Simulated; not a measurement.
This script drives the DFT code, driven from Python.

Script `relaxed_scan_clhzn.py`:
```python
"""Relaxed scan of one distance in ClHZn."""

import logging
import sys
import warnings

import dft as az
import numpy as np

logging.basicConfig(stream=sys.stdout, format="%(levelname)s %(message)s")
log = logging.getLogger("run")
log.setLevel(logging.INFO)

params = {
    "basis_set": "def2-SVP",
    "xc": "b3lyp",
}

GEOMETRY = """
Cl    1.66800   -0.54930    0.84470
Zn   -0.15130   -0.11910   -0.09280
H    -1.52760    0.60370   -0.76510
"""

warnings.simplefilter("ignore", az.DeckWarning)

molecule = az.Crystal.molecule()
for line in GEOMETRY.strip().splitlines():
    symbol, *xyz = line.split()
    molecule = molecule.atom(symbol, [float(v) for v in xyz])

calc = molecule.calculation()
calc = calc.basis(gaussian=params["basis_set"]).functional(params["xc"])
calc = calc.accuracy("medium")
symbols = [site.symbol for site in molecule.cartesian_sites]
pairs = [(0, 1), (1, 2)]
print("held (A)   E (eV)        ", "  ".join(f"{symbols[i]}{i}-{symbols[j]}{j}" for i, j in pairs))
for length in [1.56, 1.69, 1.83, 2.03, 2.29]:
    summary = calc.relax(constraints=[az.DistanceConstraint((1, 2), at=length)], force_tolerance=0.02, max_steps=60).run(threads=1, backend="cpu").report
    xyz = np.array(summary["positions_ang"])
    print(f"{length:6.2f} {summary['free_energy_ev']:14.5f}  ", "  ".join(f"{np.linalg.norm(xyz[i] - xyz[j]):.3f}" for i, j in pairs))
```

It is started by `python relaxed_scan_clhzn.py`. Estimate its wall time and peak memory on 1 thread of Arm Neoverse V1 (shared host).

It took about 36 s, with a peak of 0.18 GiB, for 5 runs of the engine.

```console
$ python relaxed_scan_clhzn.py
held (A)   E (eV)         Cl0-Zn1  Zn1-H2
  1.56   -60950.63076   2.121  1.560
  1.69   -60950.49222   2.121  1.690
  1.83   -60950.21651   2.122  1.830
  2.03   -60949.71382   2.124  2.030
  2.29   -60949.01136   2.128  2.290
```

The settings weren't tested for convergence. The energies are electronic: no zero-point or thermal terms, and the basis set is short of its limit. b3lyp holds the VWN-RPA fit, as in Gaussian; the form of ORCA and Turbomole is b3lyp5. The script silences the warnings on its input, which a real study should read.
